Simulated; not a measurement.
# CuPtSe2: the cost of one run

Method: DFT PBE+D3(BJ), scalar-relativistic, plane waves, PAW.

4 further runs of the same task are left out: 4 set aside as unsound or not needed.

## 1. Starting point

The structure is trigonal, space group P-3m1 (No. 164). Conventional cell: a = 3.706 Å, b = 3.706 Å, c = 32.000 Å, α = 90.00°, β = 90.00°, γ = 120.00°. Pt (site symmetry -3m) has 6 Se at 2.52 Å as nearest neighbours. Se (site symmetry 3m) has 3 Pt at 2.52 Å as nearest neighbours.

As a file:

```
Pt Se
1.0
     3.70629    0.00000    0.00000
    -1.85314    3.20974    0.00000
     0.00000    0.00000   32.00000
Pt Se
1 2
Direct
  0.00000 0.00000 0.50000
  0.33333 0.66667 0.54141
  0.66667 0.33333 0.45859
```

This sheet was relaxed beforehand with the same method; its gap on the mesh is 1.36 eV.

## 2. Plan of the scan

Atoms count from 1 in the order of the input.

Cu is moved over the surface cell at a fixed height above a rigid substrate; the origin of the map has the adsorbate above Se2; the height is held at 3.00 Å.

- position of Cu4 along the first surface vector, from above Se2: 6 values from 0.000 to 0.833, periodic
- position of Cu4 along the second surface vector, from above Se2: 6 values from 0.000 to 0.833, periodic

Nothing else is relaxed. Points are written as (first, second).

The two vectors of the plane (Å): (3.706, 0.000, 0.000); (-1.853, 3.210, 0.000).

## 3. Grid point (0/6, 0/6) of the map's two axes

A dipole layer in the vacuum cancels the field that periodic copies would set up if the slab's two faces differ.

input.yaml

```yaml
crystal:
  lattice:
    - [3.7062872665, 0.0, 0.0]
    - [-1.8531436332, 3.2097389265, 0.0]
    - [0.0, 0.0, 19.649925568]
  atoms:
    - { symbol: Pt, position: [0.0, 0.0, 0.270991499] }
    - { symbol: Se, position: [0.3333333333, 0.6666666667, 0.3384198859] }
    - { symbol: Se, position: [0.6666666667, 0.3333333333, 0.203563112] }
    - { symbol: Cu, position: [0.3333333333, 0.6666666667, 0.4910922199], spin: 1.0 }
basis:
  ecutwfc: 420
kpoints:
  mp_grid: { grid: [9, 9, 1] }
hamiltonian:
  xc: pbe
  pseudopotentials: { kind: paw, paw: { folder: soft_1 } }
  dispersion: d3bj
scf:
  occupations: { method: gaussian, width: 0.05 }
output:
  forces: true
  eigenvalues: true
  populations: true
magnetization:
  spin_polarized: true
efield:
  axis: 3
  dipole_correction: true
  ramp_width: 0.04
```

On the command line:

```bash
$ dft run input.yaml --threads 1 --pin off --max-ram 3072MiB --backend cpu --events-out ev --progress --plain --runs-dir out
```

**Question.** How long does this run take on 1 thread of Arm Neoverse N1, shared host, and how much memory does it need?

About 82 s, with a peak of 0.52 GiB.
